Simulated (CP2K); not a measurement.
# GFN2-xTB run of AgI (SMILES [Ag][I])

Aim: the vertical electron affinity of AgI at GFN2-xTB, from 2 runs. 

Program for the calculation: CP2K 2026.2.

2 further runs of the same task are left out: 2 set aside as unsound or not needed.

## (1) The structure to begin with

AgI: 2 atoms, total charge 0, spin state singlet. As SMILES, `[Ag][I]`. Geometry: the measured bond length.

Bond lengths: Ag1–I2 2.545 Å.

## (2) Energy and gradient at GFN2-xTB

File calc.inp:

```
&GLOBAL
  PROJECT_NAME calc
  RUN_TYPE ENERGY_FORCE
  PRINT_LEVEL MEDIUM
&END GLOBAL

&FORCE_EVAL
  METHOD QS
  &DFT
    CHARGE 0
    MULTIPLICITY 1
    &QS
      METHOD XTB
      EPS_DEFAULT 1.0E-10
      &XTB
        GFN_TYPE TBLITE
        &TBLITE
          METHOD GFN2
        &END TBLITE
        CHECK_ATOMIC_CHARGES F
      &END XTB
    &END QS
    # no periodic images
    &POISSON
      PERIODIC NONE
      POISSON_SOLVER ANALYTIC
    &END POISSON
    &SCF
      SCF_GUESS ATOMIC
      EPS_SCF 1.0E-07
      MAX_SCF 150
      ADDED_MOS 4
      &DIAGONALIZATION
        ALGORITHM STANDARD
      &END DIAGONALIZATION
      &MIXING
        METHOD DIRECT_P_MIXING
        ALPHA 0.4
      &END MIXING
      &SMEAR ON
        METHOD FERMI_DIRAC
        ELECTRONIC_TEMPERATURE [K] 300
      &END SMEAR
    &END SCF
    # extra output
    &PRINT
      &MOMENTS
        PERIODIC F
        REFERENCE COM
        MAX_MOMENT 1
      &END MOMENTS
      &MO ON
        ENERGIES T
        OCCUPATION_NUMBERS T
        NDIGITS 6
        &EACH
          QS_SCF 0
        &END EACH
        ADD_LAST NUMERIC
      &END MO
      &HIRSHFELD OFF
      &END HIRSHFELD
    &END PRINT
  &END DFT
  &SUBSYS
    # vacuum box
    &CELL
      ABC [angstrom] 12 12 14.5
      PERIODIC NONE
    &END CELL
    &COORD
      Ag     6.000000     6.000000     5.977690
      I      6.000000     6.000000     8.522310
    &END COORD
  &END SUBSYS
  # extra output
  &PRINT
    &FORCES ON
    &END FORCES
  &END PRINT
&END FORCE_EVAL
```

Run with:

```console
$ OMP_NUM_THREADS=1 cp2k.psmp -i calc.inp -o calc.out
```

Log (excerpt; [...] marks lines left out):

```text
CP2K| version string:                                       CP2K version 2026.2
[...]
 GLOBAL| Method name                                                        CP2K
[...]
 GLOBAL| Run type                                                   ENERGY_FORCE
[...]
                             - Atoms:                                          2
[...]
                             - Spherical basis functions:                     18
[...]
 Number of electrons:                                                         18
[...]
  *** SCF run converged in    16 steps ***
[...]
  Fermi energy:                                                -0.29094617981678
[...]
 TB_DIPOLE| Moment [Debye]          0.00000000       0.00000000      -1.05988202
 TB_DIPOLE| Derivative [a.u.]       0.00000000       0.00000000       0.00000000
[...]
 ENERGY| Total FORCE_EVAL ( QS ) energy [hartree]             -7.760544161258557
 FORCES| Atomic forces [hartree/bohr]
 FORCES|   Atom     x               y               z               |f|
 FORCES|      1  1.98463385E-16  1.84677388E-16 -2.31627713E-03   2.31627713E-03
 FORCES|      2 -1.98463385E-16 -1.84677388E-16  2.31627713E-03   2.31627713E-03
 FORCES| Sum     0.00000000E+00  0.00000000E+00  0.00000000E+00
 FORCES| Total atomic force                                       0.00000000E+00
[...]
```

It took 0.28 s on 1 thread of Arm Neoverse V1, shared host.

## (3) The doublet anion, same level

File run.inp:

```
&GLOBAL
   PROJECT run
   RUN_TYPE ENERGY_FORCE
   PRINT_LEVEL MEDIUM
&END GLOBAL

&FORCE_EVAL
   METHOD QUICKSTEP
   &DFT
      CHARGE -1
      MULTIPLICITY 2
      UKS T
      &QS
         METHOD XTB
         EPS_DEFAULT 1.0E-10
         &XTB
            GFN_TYPE TBLITE
            &TBLITE
               METHOD GFN2
            &END TBLITE
            CHECK_ATOMIC_CHARGES F
         &END XTB
      &END QS
      &POISSON
         PERIODIC NONE
         POISSON_SOLVER ANALYTIC
      &END POISSON
      &SCF
         SCF_GUESS ATOMIC
         EPS_SCF 1.0E-07
         MAX_SCF 150
         ADDED_MOS 4
         &DIAGONALIZATION
            ALGORITHM STANDARD
         &END DIAGONALIZATION
         &MIXING
            METHOD DIRECT_P_MIXING
            ALPHA 0.4
         &END MIXING
         &SMEAR ON
            METHOD FERMI_DIRAC
            ELECTRONIC_TEMPERATURE [K] 300
         &END SMEAR
      &END SCF
      &PRINT
         &MOMENTS
            PERIODIC F
            REFERENCE COM
            MAX_MOMENT 1
         &END MOMENTS
         &MO ON
            ENERGIES T
            OCCUPATION_NUMBERS T
            NDIGITS 6
            &EACH
               QS_SCF 0
            &END EACH
            ADD_LAST NUMERIC
         &END MO
         &HIRSHFELD OFF
         &END HIRSHFELD
      &END PRINT
   &END DFT
   &SUBSYS
      &CELL
         ABC 12 12 14.5
         PERIODIC NONE
      &END CELL
      &COORD
         Ag     6.000000     6.000000     5.977690
         I      6.000000     6.000000     8.522310
      &END COORD
   &END SUBSYS
   &PRINT
      &FORCES ON
      &END FORCES
   &END PRINT
&END FORCE_EVAL
```

Run with:

```console
$ OMP_NUM_THREADS=1 cp2k.psmp -i run.inp > run.out 2>&1
```

Log (excerpt; [...] marks lines left out):

```text
CP2K| version string:                                       CP2K version 2026.2
[...]
 GLOBAL| Method name                                                        CP2K
[...]
 GLOBAL| Run type                                                   ENERGY_FORCE
[...]
                             - Atoms:                                          2
[...]
                             - Spherical basis functions:                     18
[...]
 Number of electrons:                                                         10
[...]
  *** SCF run converged in    13 steps ***
[...]
  Fermi energy:                                                -0.04408050222686
[...]
 TB_DIPOLE| Moment [Debye]          0.00000000       0.00000000      -0.76985298
 TB_DIPOLE| Derivative [a.u.]       0.00000000       0.00000000       0.00000000
[...]
 ENERGY| Total FORCE_EVAL ( QS ) energy [hartree]             -7.896677711185268
 FORCES| Atomic forces [hartree/bohr]
 FORCES|   Atom     x               y               z               |f|
 FORCES|      1  1.10485236E-17  1.63499833E-17 -5.67245655E-02   5.67245655E-02
 FORCES|      2 -1.10485236E-17 -1.63499833E-17  5.67245655E-02   5.67245655E-02
 FORCES| Sum     0.00000000E+00  0.00000000E+00  0.00000000E+00
 FORCES| Total atomic force                                       0.00000000E+00
[...]
```

It took 0.28 s on 1 thread of Arm Neoverse V1, shared host.

## (4) Summary of results

At GFN2-xTB:

| quantity | value |
| --- | --- |
| singlet AgI: total energy | -7.76054 Eh |
| singlet AgI: dipole moment (from atomic charges alone) | 1.06 D |
| singlet AgI: HOMO energy | -11.35 eV |
| singlet AgI: LUMO energy | -7.02 eV |
| singlet AgI: HOMO–LUMO gap | 4.33 eV |
| singlet AgI: largest force on an atom | 0.119 eV/Å |
| doublet anion: total energy | -7.89668 Eh |
| doublet anion: HOMO energy (highest over α and β) | -1.35 eV |
| doublet anion: LUMO energy (lowest over α and β) | -1.05 eV |
| doublet anion: largest force on an atom | 2.917 eV/Å |
| vertical electron affinity (to the doublet anion) | 3.704 eV |

What this shows: At fixed nuclei the extra electron is bound by 3.70 eV (357 kJ/mol). A minimal valence basis can't be trusted even for the sign of an electron affinity. No empirical shift is applied, and without it xTB methods put this difference several eV too high. The dipole (singlet AgI) comes from point charges on the atoms alone, without atomic dipoles, so it is partial.
